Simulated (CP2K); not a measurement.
**AM1 run of C2H4AlN (SMILES [CH]1=N[CH2][AlH]1)**

Aim: the energy difference between two shapes of C2H4AlN at AM1, from 2 runs. 

Program for the calculation: CP2K 2026.2.

2 further runs of the same task are left out: 2 set aside as unsound or not needed.

### Step 1. The molecule

C2H4AlN: 8 atoms, total charge 0, spin state singlet. SMILES: `[CH]1=N[CH2][AlH]1`. Geometry: a GFN2-xTB relaxation, a rough one for these elements and not checked as a minimum.

Bond lengths: C1–N2 1.267 Å, N2–C3 1.437 Å, C1–Al4 2.029 Å, C3–Al4 2.046 Å, C1–H5 1.086 Å, C3–H6 1.097 Å, C3–H7 1.097 Å, Al4–H8 1.572 Å. Some angles: C1–N2–C3 116.5°, N2–C1–Al4 89.9°, N2–C3–Al4 84.8°, C1–Al4–C3 68.8°, N2–C1–H5 117.2°, Al4–C1–H5 152.9°, N2–C3–H6 109.2°, N2–C3–H7 109.1°, Al4–C3–H6 122.3°, Al4–C3–H7 122.3°.

### Step 2. A single-point energy at AM1

calc.inp reads:

```
&GLOBAL
 PROJECT_NAME calc
 RUN_TYPE ENERGY
 PRINT_LEVEL MEDIUM
&END GLOBAL
&FORCE_EVAL
 METHOD QUICKSTEP
 &DFT
  &QS
   METHOD AM1
   EPS_DEFAULT 1.0E-10
   &SE
    &COULOMB
     CUTOFF [angstrom] 50
     RC_RANGE [angstrom] 0
    &END COULOMB
    &EXCHANGE
     CUTOFF [angstrom] 50
     RC_RANGE [angstrom] 0
    &END EXCHANGE
   &END SE
  &END QS
  &POISSON
   PERIODIC NONE
   POISSON_SOLVER ANALYTIC
  &END POISSON
  ! self-consistent field
  &SCF
   SCF_GUESS ATOMIC
   EPS_SCF 1.0E-07
   MAX_SCF 30
   &OT
    MINIMIZER DIIS
    PRECONDITIONER FULL_ALL
   &END OT
   &OUTER_SCF
    EPS_SCF 1.0E-07
    MAX_SCF 8
   &END OUTER_SCF
  &END SCF
  ! extra output
  &PRINT
   &MOMENTS
    PERIODIC F
    REFERENCE COM
    MAX_MOMENT 1
   &END MOMENTS
   &MO_CUBES
    NLUMO 3
    NHOMO -1
    WRITE_CUBE F
   &END MO_CUBES
   &HIRSHFELD OFF
   &END HIRSHFELD
  &END PRINT
 &END DFT
 &SUBSYS
  ! box in angstrom
  &CELL
   ABC 13.8 14 12.4
   PERIODIC NONE
  &END CELL
  &COORD
   SCALED T
   C    0.41986304   0.59695821   0.43397218
   N    0.49454638   0.63768179   0.47167379
   C    0.56958188   0.57629821   0.51231653
   Al   0.47883043   0.46765321   0.46786089
   H    0.36270217   0.64263179   0.40293831
   H    0.58362609   0.59400107   0.59706169
   H    0.63729783   0.59142179   0.46926411
   H    0.45868261   0.35736821   0.46002460
  &END COORD
 &END SUBSYS
&END FORCE_EVAL
```

On the command line:

```console
OMP_NUM_THREADS=1 cp2k.psmp -i calc.inp -o calc.out
```

Log (excerpt; [...] marks lines left out):

```text
CP2K| version string:                                       CP2K version 2026.2
[...]
 GLOBAL| Method name                                                        CP2K
[...]
 GLOBAL| Run type                                                         ENERGY
[...]
                             - Atoms:                                          8
[...]
                             - Spherical basis functions:                     20
[...]
 Number of electrons:                                                         20
[...]
     1 OT DIIS     0.15E+00    0.0     0.37301578       -16.9704194495 -1.70E+01
[...]
    12 OT DIIS     0.15E+00    0.0     0.00000004       -20.7575087781 -7.64E-13
  *** SCF run converged in    12 steps ***
  Core-core repulsion energy [eV]:                           1057.50541452119023
  Core Hamiltonian energy [eV]:                              -877.21172314030093
  Two-electron integral energy [eV]:                        -1490.26846129274168
  Electronic energy [eV]:                                   -1622.34595378667177
  Total energy [eV]:                                         -564.84053926548154
  Atomic reference energy [eV]:                               568.25141765666365
  Heat of formation [kcal/mol]:                                78.65673052060568
[...]
 SE_DIPOLE| Moment [Debye]          0.17508455       2.07504802       0.03612492
 SE_DIPOLE| Derivative [a.u.]       0.00000000       0.00000000       0.00000000
 *** WARNING in qs_scf_post_se.F:140 :: Printing of MO cube files not ***
 *** implemented for Semi-Empirical method.                           ***
 ENERGY| Total FORCE_EVAL ( QS ) energy [hartree]            -20.757508778054635
[...]
```

It took 1.7 s on 1 thread of AMD EPYC 7R43 (Zen 3), shared host; peak memory 0.18 GiB.

### Step 3. The distorted shape, same level

calc.inp reads:

```
&GLOBAL
  PROJECT calc
  RUN_TYPE ENERGY
  PRINT_LEVEL MEDIUM
&END GLOBAL

&FORCE_EVAL
  METHOD QS
  &DFT
    # Quickstep
    &QS
      METHOD AM1
      EPS_DEFAULT 1.0E-10
      &SE
        &COULOMB
          CUTOFF [angstrom] 50
          RC_RANGE [angstrom] 0
        &END COULOMB
        &EXCHANGE
          CUTOFF [angstrom] 50
          RC_RANGE [angstrom] 0
        &END EXCHANGE
      &END SE
    &END QS
    &POISSON
      PERIODIC NONE
      POISSON_SOLVER ANALYTIC
    &END POISSON
    &SCF
      SCF_GUESS ATOMIC
      EPS_SCF 1.0E-07
      MAX_SCF 30
      &OT
        MINIMIZER DIIS
        PRECONDITIONER FULL_ALL
      &END OT
      &OUTER_SCF
        EPS_SCF 1.0E-07
        MAX_SCF 8
      &END OUTER_SCF
    &END SCF
    &PRINT
      &MOMENTS
        PERIODIC F
        REFERENCE COM
        MAX_MOMENT 1
      &END MOMENTS
      &MO_CUBES
        NLUMO 3
        NHOMO -1
        WRITE_CUBE F
      &END MO_CUBES
      &HIRSHFELD OFF
      &END HIRSHFELD
    &END PRINT
  &END DFT
  &SUBSYS
    &CELL
      ABC 13.8 14 12.4
      PERIODIC NONE
    &END CELL
    &COORD
      SCALED T
      C    0.41396725   0.60988671   0.43058387
      N    0.49454638   0.63768179   0.47167379
      C    0.56958188   0.57629821   0.51231653
      Al   0.47883043   0.46765321   0.46786089
      H    0.36270217   0.64263179   0.40293831
      H    0.58362609   0.59400107   0.59706169
      H    0.63729783   0.59142179   0.46926411
      H    0.45868261   0.35736821   0.46002460
    &END COORD
  &END SUBSYS
&END FORCE_EVAL
```

On the command line:

```console
OMP_NUM_THREADS=1 cp2k.psmp -i calc.inp -o calc.out
```

Log (excerpt; [...] marks lines left out):

```text
CP2K| version string:                                       CP2K version 2026.2
[...]
 GLOBAL| Method name                                                        CP2K
[...]
 GLOBAL| Run type                                                         ENERGY
[...]
                             - Atoms:                                          8
[...]
                             - Spherical basis functions:                     20
[...]
 Number of electrons:                                                         20
[...]
     1 OT DIIS     0.15E+00    0.0     0.37275565       -16.9939051675 -1.70E+01
[...]
    12 OT DIIS     0.15E+00    0.0     0.00000007       -20.7146717474 -3.44E-12
  *** SCF run converged in    12 steps ***
  Core-core repulsion energy [eV]:                           1050.64024815636412
  Core Hamiltonian energy [eV]:                              -875.91474466712202
  Two-electron integral energy [eV]:                        -1476.80077573960898
  Electronic energy [eV]:                                   -1614.31513253692651
  Total energy [eV]:                                         -563.67488438056228
  Atomic reference energy [eV]:                               568.25141765666365
  Heat of formation [kcal/mol]:                               105.53737287952006
[...]
 SE_DIPOLE| Moment [Debye]          0.04915379       1.61357154      -0.01163690
 SE_DIPOLE| Derivative [a.u.]       0.00000000       0.00000000       0.00000000
 *** WARNING in qs_scf_post_se.F:140 :: Printing of MO cube files not ***
 *** implemented for Semi-Empirical method.                           ***
 ENERGY| Total FORCE_EVAL ( QS ) energy [hartree]            -20.714671747381594
[...]
```

Run time: 1.6 s. Hardware: 1 thread of AMD EPYC 7R43 (Zen 3), shared host; peak memory 0.18 GiB.

### Step 4. Summary of results

Level: AM1.

| quantity | value |
| --- | --- |
| first shape: total energy | -20.75751 Eh |
| first shape: dipole moment | 2.08 D |
| first shape: heat of formation | 78.7 kcal/mol |
| distorted shape: total energy | -20.71467 Eh |
| distorted shape: dipole moment | 1.61 D |
| distorted shape: heat of formation | 105.5 kcal/mol |
| energy change with the atoms displaced | 1.166 eV |

In words: With the atoms displaced the energy rises by 1.17 eV (27 kcal/mol). The first shape isn't relaxed at this level, so the change isn't measured from a minimum.
